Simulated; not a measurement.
# C2H7FSi2: the cost of one run

Program: an electronic-structure code, Gaussian basis. Level of theory: the settings change from run to run. These are calculated values, not measurements.

## 1. The relaxed structure

The structure was relaxed beforehand with PBE0-D4 in a triple-zeta def2 set.

SMILES `F[Si]1([SiH3])CC1`, 12 atoms, charge 0, spin multiplicity 1.

Atoms are counted from 1 here; the program's logs count them from 0.

Bond lengths: F1–Si2 1.604 Å, Si2–Si3 2.319 Å, Si2–C4 1.835 Å, Si2–C5 1.835 Å, Si3–H6 1.486 Å, Si3–H7 1.487 Å, Si3–H8 1.486 Å, C4–C5 1.559 Å, C4–H9 1.086 Å, C4–H10 1.085 Å, C5–H11 1.085 Å, C5–H12 1.086 Å. Angles: F1–Si2–Si3 112.7°, F1–Si2–C4 117.1°, F1–Si2–C5 117.1°, Si3–Si2–C4 123.1°, Si3–Si2–C5 123.1°, C4–Si2–C5 50.3°, Si2–Si3–H6 111.1°, Si2–Si3–H7 106.5°, Si2–Si3–H8 111.1°, H6–Si3–H7 109.5°, H6–Si3–H8 109.2°, H7–Si3–H8 109.5°, Si2–C4–C5 64.9°, Si2–C4–H9 118.6°, Si2–C4–H10 120.8°, C5–C4–H9 115.3°, C5–C4–H10 116.6°, H9–C4–H10 112.5° and more.

Geometry (Å):

```
F    -2.07668   -0.46995    0.85479
Si   -0.62234   -0.14584    0.26105
Si    1.07927   -0.57802    1.77595
C    -0.51646    1.16499   -1.01826
C    -0.41012   -0.29464   -1.55528
H     0.93232    0.25463    2.99797
H     2.35292   -0.23197    1.09068
H     1.09879   -2.01260    2.16297
H    -1.42290    1.69614   -1.29378
H     0.37105    1.78294   -1.10956
H     0.54404   -0.58793   -1.98123
H    -1.25287   -0.63295   -2.15110
```

## 2. PBE-QIDH/def2-SVPD

Set apart from the defaults: charge +1, multiplicity 2.

in.yaml

```yaml
crystal:
  periodic: [false, false, false]
  atoms:
    - {symbol: F, position_ang: [-2.076680, -0.469953, 0.854788]}
    - {symbol: Si, position_ang: [-0.622338, -0.145840, 0.261051]}
    - {symbol: Si, position_ang: [1.079267, -0.578016, 1.775951]}
    - {symbol: C, position_ang: [-0.516457, 1.164990, -1.018265]}
    - {symbol: C, position_ang: [-0.410124, -0.294644, -1.555279]}
    - {symbol: H, position_ang: [0.932318, 0.254630, 2.997968]}
    - {symbol: H, position_ang: [2.352920, -0.231972, 1.090682]}
    - {symbol: H, position_ang: [1.098786, -2.012598, 2.162970]}
    - {symbol: H, position_ang: [-1.422904, 1.696141, -1.293777]}
    - {symbol: H, position_ang: [0.371046, 1.782942, -1.109557]}
    - {symbol: H, position_ang: [0.544038, -0.587933, -1.981234]}
    - {symbol: H, position_ang: [-1.252870, -0.632946, -2.151099]}
basis:
  gaussian: {orbitals: def2-SVPD}
total_charge: 1
magnetization: {spin_polarized: true, initial_magnetization: 1}
hamiltonian: {xc: {name: PBE-QIDH}}
output: {forces: true}
```

Launch:

```bash
> dft run in.yaml --threads 4 --pin off --events-out ev --progress --plain --max-ram 10444MiB
```

Q: Estimate wall time and peak memory on 4 threads of Arm Neoverse V1, shared host.

About 27 s, with a peak of 0.98 GiB.
